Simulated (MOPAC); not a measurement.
# PM6-D3H4 run of C3H9Ge (SMILES [CH2][GeH]([CH3])[CH3])

Wanted: a geometry optimisation of C3H9Ge. 

The calculation is run with MOPAC 23.2.5.

8 further runs of the same task are left out: 8 set aside as unsound or not needed.

## 1. The system as given

C3H9Ge has 13 atoms, charge 0, and is taken as a doublet. As SMILES, `[CH2][GeH]([CH3])[CH3]`. All atoms were displaced at random from a relaxed shape. The run starts from this shape.

Bond lengths: C1–Ge2 1.921 Å, Ge2–C3 1.952 Å, Ge2–C4 1.969 Å, C1–H5 1.075 Å, C1–H6 1.081 Å, Ge2–H7 1.553 Å, C3–H8 1.056 Å, C3–H9 1.110 Å, C3–H10 1.074 Å, C4–H11 1.109 Å, C4–H12 1.083 Å, C4–H13 1.081 Å. Some angles: C1–Ge2–C3 109.6°, C1–Ge2–C4 110.2°, C3–Ge2–C4 111.7°, C1–Ge2–H7 108.9°, C3–Ge2–H7 109.2°, C4–Ge2–H7 107.2°, Ge2–C1–H5 122.8°, Ge2–C1–H6 122.4°, Ge2–C3–H8 109.9°, Ge2–C3–H9 108.8°.

## 2. A geometry optimisation at PM6-D3H4

File input.mop:

```
PM6-D3H4 DISP GNORM=0.01 MULLIK PRECISE CYCLES=300 UHF EF AUX(PRECISION=6) THREADS=1
C3H9Ge, PM6-D3H4
[CH2][GeH]([CH3])[CH3]
C     -0.728279     1.689529    -0.665611
Ge     0.314323     0.104235    -0.366812
C      1.090990     0.158682     1.423422
C     -0.796461    -1.499997    -0.631792
H     -1.556524     1.720604    -1.350848
H     -0.514628     2.625587    -0.169378
H      1.457095     0.049030    -1.416572
H      0.324925     0.124166     2.149073
H      1.733094    -0.736389     1.562630
H      1.711850     1.027074     1.541134
H     -1.239929    -1.490001    -1.648350
H     -1.593735    -1.483356     0.100302
H     -0.206109    -2.398537    -0.520227
```

The run is started by

```bash
$ mopac input.mop
```

input.out:

```text
MOPAC v23.2.5
PM6-D3H4 CALCULATION RESULTS
[...]
 *  GNORM      - EXIT WHEN GRADIENT NORM DROPS BELOW 0.010
[...]
           Empirical Formula: C3 H9 Ge  =    13 atoms
      MOLECULAR POINT GROUP   :   C1
[...]
 CYCLE:     1 TIME:   0.004 TIME LEFT:  2.00D  GRAD.:    69.757 HEAT:  38.60789
[...]
 CYCLE:    64 TIME:   0.004 TIME LEFT:  2.00D  GRAD.:     0.009 HEAT:  35.50643
[...]
     SCF FIELD WAS ACHIEVED
[...]
                              SUM =         35.50643 KCAL/MOL = FINAL HEAT OF FORMATION
          TOTAL ENERGY            =       -568.83804 EV
          ELECTRONIC ENERGY       =      -2063.07501 EV
          CORE-CORE REPULSION     =       1494.23697 EV
          COSMO AREA              =        129.79 SQUARE ANGSTROMS
          COSMO VOLUME            =        121.95 CUBIC ANGSTROMS
          GRADIENT NORM           =          0.00916          =       0.00254 PER ATOM
          IONIZATION POTENTIAL    =          9.489706 EV
          ALPHA SOMO LUMO (EV)    =         -9.490  1.888
          BETA  SOMO LUMO (EV)    =        -10.393  0.746
          NO. OF ALPHA ELECTRONS  =         13
          NO. OF BETA  ELECTRONS  =         12
          MOLECULAR WEIGHT        =        117.6941         POINT GROUP:  Cs
[...]
              NET ATOMIC CHARGES AND DIPOLE CONTRIBUTIONS
  ATOM NO.   TYPE          CHARGE      No. of ELECS.   s-Pop       p-Pop
    1          C          -0.456067        4.4561     1.18090     3.27516
    2         Ge           0.385295        3.6147     1.14617     2.46854
    3          C          -0.638684        4.6387     1.09694     3.54175
    4          C          -0.638661        4.6387     1.09694     3.54172
    5          H           0.150080        0.8499     0.84992
    6          H           0.150078        0.8499     0.84992
    7          H           0.038220        0.9618     0.96178
    8          H           0.171501        0.8285     0.82850
    9          H           0.166799        0.8332     0.83320
   10          H           0.166563        0.8334     0.83344
   11          H           0.166516        0.8335     0.83348
   12          H           0.171490        0.8285     0.82851
[...]
 DIPOLE           X         Y         Z       TOTAL
 POINT-CHG.     0.567    -0.231    -0.341     0.701
 HYBRID        -0.330     0.079     0.242     0.417
 SUM            0.237    -0.153    -0.099     0.299
[...]
                    (S**2)  =    0.756640
[...]
 * JOB ENDED NORMALLY *
[...]
```

Run time: 0.16 s. Hardware: 1 thread of Intel Xeon 6975P-C (Granite Rapids), shared host.

Steps, from the record of the run:

| step | energy from the first frame kept (eV) | largest force (eV/Å) |
| --- | --- | --- |
| 0 | 0.0000 | 1.5287 |
| 3 | -0.1113 | 0.5294 |
| 6 | -0.1248 | 0.3491 |
| 9 | -0.1305 | 0.0867 |
| 12 | -0.1322 | 0.0540 |
| 15 | -0.1338 | 0.0374 |
| 18 | -0.1342 | 0.0165 |
| 21 | -0.1343 | 0.0071 |
| 24 | -0.1344 | 0.0051 |
| 27 | -0.1344 | 0.0030 |
| 30 | -0.1344 | 0.0034 |
| 33 | -0.1344 | 0.0038 |
| 36 | -0.1344 | 0.0022 |
| 39 | -0.1344 | 0.0080 |
| 42 | -0.1345 | 0.0060 |
| 45 | -0.1345 | 0.0068 |
| 48 | -0.1345 | 0.0009 |
| 51 | -0.1345 | 0.0016 |
| 54 | -0.1345 | 0.0009 |
| 57 | -0.1345 | 0.0014 |
| 60 | -0.1345 | 0.0005 |
| 63 | -0.1345 | 0.0002 |

After the run. Bond lengths: C1–Ge2 1.890 Å, Ge2–C3 1.949 Å, Ge2–C4 1.949 Å, C1–H5 1.075 Å, C1–H6 1.075 Å, Ge2–H7 1.513 Å, C3–H8 1.110 Å, C3–H9 1.109 Å, C3–H10 1.109 Å, C4–H11 1.109 Å, C4–H12 1.110 Å, C4–H13 1.109 Å. Some angles: C1–Ge2–C3 109.1°, C1–Ge2–C4 109.1°, C3–Ge2–C4 108.6°, C1–Ge2–H7 109.7°, C3–Ge2–H7 110.2°, C4–Ge2–H7 110.2°, Ge2–C1–H5 120.8°, Ge2–C1–H6 120.8°, Ge2–C3–H8 109.5°, Ge2–C3–H9 109.9°.

## 3. Outcome

At PM6-D3H4:

| quantity | value |
| --- | --- |
| total energy at the end | -20.90441 Eh |
| dipole moment | 0.30 D |
| HOMO energy (over α and β) | -9.49 eV |
| LUMO energy (over α and β) | 0.75 eV |
| dispersion energy | -5.30 kJ/mol |
| heat of formation | 35.5 kcal/mol |
| ⟨S²⟩ | 0.757 |

In words: At the final geometry: Bond lengths: C1–Ge2 1.890 Å, Ge2–C3 1.949 Å, Ge2–C4 1.949 Å, C1–H5 1.075 Å, C1–H6 1.075 Å, Ge2–H7 1.513 Å, C3–H8 1.110 Å, C3–H9 1.109 Å, C3–H10 1.109 Å, C4–H11 1.109 Å, C4–H12 1.110 Å, C4–H13 1.109 Å. Some angles: C1–Ge2–C3 109.1°, C1–Ge2–C4 109.1°, C3–Ge2–C4 108.6°, C1–Ge2–H7 109.7°, C3–Ge2–H7 110.2°, C4–Ge2–H7 110.2°, Ge2–C1–H5 120.8°, Ge2–C1–H6 120.8°, Ge2–C3–H8 109.5°, Ge2–C3–H9 109.9°. The optimisation took 63 steps and changed the energy by -0.134 eV.
